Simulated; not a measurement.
# SnClF: the cost of one run

Method: DFT PBE, scalar-relativistic, plane waves, PAW.

**1. The system as given**

It takes space group P4mm (No. 99, tetragonal). Conventional cell: a = 5.089 Å, b = 5.089 Å, c = 3.176 Å, α = 90.00°, β = 90.00°, γ = 90.00°. Sn (site symmetry 4mm) has 2 Cl at 1.51 to 1.67 Å in its first shell of neighbours. Cl (site symmetry 4mm) has 2 Sn at 1.51 to 1.67 Å in its first shell of neighbours. F (site symmetry 4mm) has 2 F at 3.18 Å and 4 Sn at 3.60 Å in its first shell of neighbours.

As a file:

```cif
data_structure
_symmetry_space_group_name_H-M 'P 1'
_symmetry_Int_Tables_number 1
_cell_length_a 5.0888
_cell_length_b 5.0888
_cell_length_c 3.1757
_cell_angle_alpha 90.000
_cell_angle_beta 90.000
_cell_angle_gamma 90.000
_cell_volume 82.24
loop_
_atom_site_label
_atom_site_type_symbol
_atom_site_fract_x
_atom_site_fract_y
_atom_site_fract_z
_atom_site_occupancy
Sn1 Sn 0.50000 0.50000 0.33562 1
Cl1 Cl 0.50000 0.50000 0.81006 1
F1 F 0.00000 0.00000 0.30204 1
```

The cell is invented: random cell by space group and Wyckoff sites (P4mm, No. 99). Its size is a rough estimate.

**2. A first look at the guess**

File input.yaml:

```yaml
crystal:
  lattice:
    - [5.08880875, 0.0, 0.0]
    - [0.0, 5.08880875, 0.0]
    - [0.0, 0.0, 3.17573134]
  atoms:
    - { symbol: Sn, position: [0.5, 0.5, 0.33562337] }
    - { symbol: Cl, position: [0.5, 0.5, 0.81005847] }
    - { symbol: F, position: [0.0, 0.0, 0.30204102] }
basis:
  ecutwfc: 420
kpoints:
  mp_grid: { grid: [4, 4, 6] }
hamiltonian:
  xc: pbe
scf:
  occupations: { method: gaussian, width: 0.1 }
  lower_state_search: "off"
output:
  forces: true
  stress: true
  eigenvalues: true
```

Command:

```sh
> dft run input.yaml --threads 1 --pin off --max-ram 2560MiB --backend cpu --events-out ev --progress --plain --runs-dir out
```

What time and memory should one allow on 1 thread of Arm Neoverse V1, shared host?

About 5.8 s, with a peak of 0.34 GiB.
